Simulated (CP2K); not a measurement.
# AlSiH4O2F (SMILES O[SiH](F)[O][AlH2]) at GFN2-xTB

What is the energy change on altering one bond length of AlSiH4O2F at GFN2-xTB? 

Program for the calculation: CP2K 2026.2.

4 further runs of the same task are left out: 1 that didn't finish, 3 set aside as unsound or not needed.

### Step 1. The structure to begin with

The species is AlSiH4O2F (9 atoms), meant as a singlet with charge 0. As SMILES, `O[SiH](F)[O][AlH2]`. The shape comes from GFN2-xTB, which is rough for such elements, and wasn't checked as a minimum. This is one conformer, not always the lowest.

Bond lengths: O1–Si2 1.604 Å, Si2–F3 1.605 Å, Si2–O4 1.632 Å, O4–Al5 1.667 Å, O1–H6 0.956 Å, Si2–H7 1.437 Å, Al5–H8 1.531 Å, Al5–H9 1.535 Å. Some angles: O1–Si2–F3 109.2°, O1–Si2–O4 112.8°, F3–Si2–O4 104.5°, Si2–O4–Al5 175.6°, O1–Si2–H7 107.9°, F3–Si2–H7 110.9°, O4–Si2–H7 111.6°, Si2–O1–H6 123.4°, O4–Al5–H8 119.9°, O4–Al5–H9 118.2°.

### Step 2. Energy and forces at GFN2-xTB

gas.inp reads:

```
&global
  project gas
  run_type ENERGY_FORCE
  print_level MEDIUM
&end

&force_eval
  method QS
  &dft
    &qs
      method XTB
      eps_default 1.0E-10
      &xtb
        gfn_type TBLITE
        &tblite
          method GFN2
        &end
        check_atomic_charges F
      &end
    &end
    &poisson
      periodic NONE
      poisson_solver ANALYTIC
    &end
    &scf
      scf_guess ATOMIC
      eps_scf 1.0E-07
      max_scf 150
      added_mos 8
      &diagonalization
        algorithm STANDARD
      &end
      &mixing
        method DIRECT_P_MIXING
        alpha 0.4
      &end
      &smear ON
        method FERMI_DIRAC
        electronic_temperature [K] 300
      &end
    &end
    &print
      &moments
        periodic F
        reference COM
        max_moment 1
      &end
      &mo ON
        energies T
        occupation_numbers T
        ndigits 6
        &each
          qs_scf 0
        &end
        add_last NUMERIC
      &end
      &hirshfeld OFF
      &end
    &end
  &end
  &subsys
    &cell
      abc 12.4 12.7 11.6
      periodic NONE
    &end
    &coord
      O      6.296420     8.166975     7.511300
      Si     7.009860     7.613175     6.185300
      F      6.850760     8.695115     5.010510
      O      6.297680     6.266045     5.600930
      Al     5.487970     4.965905     4.942510
      H      5.349980     8.267945     7.595520
      H      8.396420     7.388795     6.489870
      H      6.224050     4.004885     4.004480
      H      4.003580     4.784495     5.289950
    &end
  &end
  &print
    &forces ON
    &end
  &end
&end
```

Run with:

```
OMP_NUM_THREADS=1 cp2k.psmp gas.inp > gas.out
```

Standard output:

```text
CP2K| version string:                                       CP2K version 2026.2
[...]
 GLOBAL| Method name                                                        CP2K
[...]
 GLOBAL| Run type                                                   ENERGY_FORCE
[...]
                             - Atoms:                                          9
[...]
                             - Spherical basis functions:                     34
[...]
 Number of electrons:                                                         30
[...]
  *** SCF run converged in    17 steps ***
[...]
  Fermi energy:                                                -0.26172605791426
[...]
 TB_DIPOLE| Moment [Debye]         -0.33471191      -0.22344148       1.40010618
 TB_DIPOLE| Derivative [a.u.]       0.00000000       0.00000000       0.00000000
[...]
 ENERGY| Total FORCE_EVAL ( QS ) energy [hartree]            -17.949660305030857
 FORCES| Atomic forces [hartree/bohr]
 FORCES|   Atom     x               y               z               |f|
 FORCES|      1 -9.08016005E-05 -1.81862504E-04  1.03228050E-04   2.27980112E-04
 FORCES|      2 -3.06755419E-05  3.31987718E-06 -1.77665691E-04   1.80325007E-04
 FORCES|      3 -3.42607790E-05 -7.70054523E-06  6.79688186E-05   7.65039847E-05
 FORCES|      4  3.78386864E-05 -2.31107409E-04  1.45706282E-04   2.75812837E-04
 FORCES|      5 -2.68335396E-06  3.37385466E-04 -2.07671212E-04   3.96186175E-04
 FORCES|      6  1.16854973E-04  1.92138072E-04 -2.53321953E-05   2.26304758E-04
 FORCES|      7 -2.83551472E-05  5.38493291E-05 -3.17013148E-05   6.86202447E-05
 FORCES|      8  2.04798985E-05 -8.64749738E-05  1.14140809E-04   1.44656392E-04
 FORCES|      9  1.16028648E-05 -7.95473130E-05  1.13264527E-05   8.11830648E-05
 FORCES| Sum    -8.28194935E-17 -1.30930965E-16 -6.50284134E-17
 FORCES| Total atomic force                                       1.68019882E-16
[...]
```

Run time: 0.42 s. Hardware: 1 thread of Arm Neoverse N1, shared host; peak memory 0.14 GiB.

### Step 3. The distorted shape, same level

calc.inp reads:

```
&GLOBAL
  PROJECT calc
  RUN_TYPE ENERGY_FORCE
  PRINT_LEVEL MEDIUM
&END GLOBAL

&FORCE_EVAL
  METHOD Quickstep
  &DFT
    CHARGE 0
    MULTIPLICITY 1
    &QS
      METHOD XTB
      EPS_DEFAULT 1.0E-10
      &XTB
        GFN_TYPE TBLITE
        &TBLITE
          METHOD GFN2
        &END TBLITE
        CHECK_ATOMIC_CHARGES F
      &END XTB
    &END QS
    &POISSON
      PERIODIC NONE
      POISSON_SOLVER ANALYTIC
    &END POISSON
    &SCF
      SCF_GUESS ATOMIC
      EPS_SCF 1.0E-07
      MAX_SCF 150
      ADDED_MOS 8
      &DIAGONALIZATION
        ALGORITHM STANDARD
      &END DIAGONALIZATION
      &MIXING
        METHOD DIRECT_P_MIXING
        ALPHA 0.4
      &END MIXING
      &SMEAR ON
        METHOD FERMI_DIRAC
        ELECTRONIC_TEMPERATURE [K] 300
      &END SMEAR
    &END SCF
    &PRINT
      &MOMENTS
        PERIODIC F
        REFERENCE COM
        MAX_MOMENT 1
      &END MOMENTS
      &MO ON
        ENERGIES T
        OCCUPATION_NUMBERS T
        NDIGITS 6
        &EACH
          QS_SCF 0
        &END EACH
        ADD_LAST NUMERIC
      &END MO
      &HIRSHFELD OFF
      &END HIRSHFELD
    &END PRINT
  &END DFT
  &SUBSYS
    &CELL
      ABC [angstrom] 12.4 12.7 11.6
      PERIODIC NONE
    &END CELL
    &COORD
      O      6.296420     8.166975     7.502880
      Si     7.009860     7.613175     6.176880
      F      6.850760     8.695115     5.002090
      O      6.297680     6.266045     5.592510
      Al     5.487970     4.965905     4.934090
      H      5.160727     8.288135     7.603940
      H      8.396420     7.388795     6.481450
      H      6.224050     4.004885     3.996060
      H      4.003580     4.784495     5.281530
    &END COORD
  &END SUBSYS
  &PRINT
    &FORCES ON
    &END FORCES
  &END PRINT
&END FORCE_EVAL
```

Run with:

```
OMP_NUM_THREADS=1 cp2k.psmp calc.inp > calc.out
```

Standard output:

```text
CP2K| version string:                                       CP2K version 2026.2
[...]
 GLOBAL| Method name                                                        CP2K
[...]
 GLOBAL| Run type                                                   ENERGY_FORCE
[...]
                             - Atoms:                                          9
[...]
                             - Spherical basis functions:                     34
[...]
 Number of electrons:                                                         30
[...]
  *** SCF run converged in    18 steps ***
[...]
  Fermi energy:                                                -0.26050908658676
[...]
 TB_DIPOLE| Moment [Debye]         -0.62839553      -0.07438854       1.59776771
 TB_DIPOLE| Derivative [a.u.]       0.00000000       0.00000000       0.00000000
[...]
 ENERGY| Total FORCE_EVAL ( QS ) energy [hartree]            -17.930214325121828
 FORCES| Atomic forces [hartree/bohr]
 FORCES|   Atom     x               y               z               |f|
 FORCES|      1 -8.03028083E-02  8.34055377E-03  7.80365930E-03   8.11110532E-02
 FORCES|      2 -4.49220917E-03  1.96464626E-03  2.97329523E-03   5.73413138E-03
 FORCES|      3  2.06006124E-04  1.31863279E-04 -5.49161554E-04   6.01169577E-04
 FORCES|      4 -4.07358757E-04 -1.50118995E-03 -5.44586313E-04   1.64805542E-03
 FORCES|      5  4.48180013E-04  1.09151984E-03  1.66941494E-04   1.19170061E-03
 FORCES|      6  8.40787149E-02 -9.63655073E-03 -9.90726432E-03   8.52070848E-02
 FORCES|      7  4.88515813E-04 -2.45242656E-05  5.53456197E-05   4.92252249E-04
 FORCES|      8 -6.98589235E-06 -2.29694500E-04  3.27548968E-05   2.32123349E-04
 FORCES|      9 -1.20547360E-05 -1.36623704E-04 -3.09843437E-05   1.40610749E-04
 FORCES| Sum    -6.43406227E-18  1.21837219E-16  6.14200531E-17
 FORCES| Total atomic force                                       1.36594758E-16
[...]
```

Wall time 0.44 s (1 thread of Arm Neoverse N1, shared host); peak memory 0.14 GiB.

### Step 4. Results

At GFN2-xTB:

| quantity | value |
| --- | --- |
| first shape: total energy | -17.94966 Eh |
| first shape: dipole moment (from atomic charges alone) | 1.46 D |
| first shape: HOMO energy | -11.19 eV |
| first shape: LUMO energy | -6.23 eV |
| first shape: HOMO–LUMO gap | 4.96 eV |
| first shape: largest force on an atom | 0.020 eV/Å |
| distorted shape: total energy | -17.93021 Eh |
| distorted shape: dipole moment (from atomic charges alone) | 1.72 D |
| distorted shape: HOMO energy | -11.16 eV |
| distorted shape: LUMO energy | -6.19 eV |
| distorted shape: HOMO–LUMO gap | 4.97 eV |
| distorted shape: largest force on an atom | 4.382 eV/Å |
| energy change with the O1–H6 bond stretched from 0.956 to 1.147 Å | 0.529 eV |

In words: With the O1–H6 bond stretched from 0.956 to 1.147 Å the energy rises by 0.53 eV (12.2 kcal/mol). The dipole (first shape) comes from point charges on the atoms alone, without atomic dipoles, so it is partial. The dipole (distorted shape) comes from point charges on the atoms alone, without atomic dipoles, so it is partial.
